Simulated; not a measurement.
# Cs2Li3I5: the cost of one run

Program: an electronic-structure code. Level of theory: DFT PBEsol, scalar-relativistic, plane waves, PAW. These are calculated values, not measurements.

## 1. Starting point

It takes space group P1 (No. 1, triclinic). The conventional cell has a = 4.718 Å, b = 8.738 Å, c = 10.838 Å, α = 105.59°, β = 102.55°, γ = 105.61°. Cs (site symmetry 1) has 8 I at 3.84 to 4.40 Å as nearest neighbours. Cs (site symmetry 1) has 8 I at 3.85 to 4.39 Å as nearest neighbours. Li (site symmetry 1) has 4 I at 2.72 to 2.76 Å as nearest neighbours. Li (site symmetry 1) is surrounded by 6 I at 3.10 to 3.18 Å. Li (site symmetry 1) has 4 I at 2.72 to 2.77 Å as nearest neighbours. I (site symmetry 1) has 3 Li at 2.76 to 3.17 Å and 2 Cs at 3.91 Å as nearest neighbours. I (site symmetry 1) is surrounded by 3 Li at 2.72 to 3.16 Å and 3 Cs at 3.89 to 3.97 Å. Around I (site symmetry 1) lie 3 Li at 2.72 to 3.18 Å and 3 Cs at 3.88 to 3.96 Å. Only part of the 10 independent sites is listed.

Coordinates:

```xyz
10
Lattice="4.7184 0.0000 0.0000 -2.3512 8.4155 0.0000 -2.3557 -3.6832 9.9173" Properties=species:S:1:pos:R:3 pbc="T T T"
Cs    0.0144    6.4057    2.2550
Cs    0.0098   -1.6340    7.6650
Li    0.0183    2.9165    7.8672
Li    2.3399    2.3724    4.9782
Li    0.0148    1.8616    2.0497
I     2.3704    3.3038    1.9520
I     0.0104    0.4012    4.3480
I     0.0191    4.3824    5.5702
I    -2.3410    1.4802    7.9509
I     0.0058    0.0152    0.0034
```

The structure comes from the Materials Project (structure only).

## 2. Self-consistent density

File input.yaml:

```yaml
crystal:
  lattice:
    - [4.7184182695, 0.0, 0.0]
    - [-2.3511656165, 8.4154778107, 0.0]
    - [-2.3556670047, -3.6832482549, 9.9173328224]
  atoms:
    - { symbol: Cs, position: [0.54544735, 0.86069708, 0.22737801] }
    - { symbol: Cs, position: [0.45974766, 0.14410615, 0.77289061] }
    - { symbol: Li, position: [0.74561093, 0.69375648, 0.79327811] }
    - { symbol: Li, position: [0.9964696, 0.50160368, 0.50196713] }
    - { symbol: Li, position: [0.26163533, 0.31166714, 0.20668237] }
    - { symbol: I, position: [0.83918768, 0.47872931, 0.19682456] }
    - { symbol: I, position: [0.3404632, 0.23955717, 0.43842223] }
    - { symbol: I, position: [0.6664408, 0.76658293, 0.56165959] }
    - { symbol: I, position: [0.16660831, 0.5267867, 0.80171972] }
    - { symbol: I, position: [0.00237416, 0.00196137, 0.00034368] }
basis:
  ecutwfc: 420
  fft_grid_basis: typed
kpoints:
  mp_grid: { grid: [6, 4, 4] }
hamiltonian:
  xc: pbesol
  pseudopotentials: { kind: paw }
scf:
  occupations: { method: gaussian, width: 0.05 }
output:
  forces: true
  stress: true
  eigenvalues: true
  bader: true
  write_density: true
  volumetric_format: npy
  elf: true
```

The run is started by

```bash
dft run input.yaml --threads 2 --pin off --max-ram 4096MiB --backend cpu --events-out ev --progress --plain --runs-dir out
```

What time and memory should one allow on 2 threads of Arm Neoverse N1, shared host?

About 3.6 min, with a peak of 1.2 GiB.
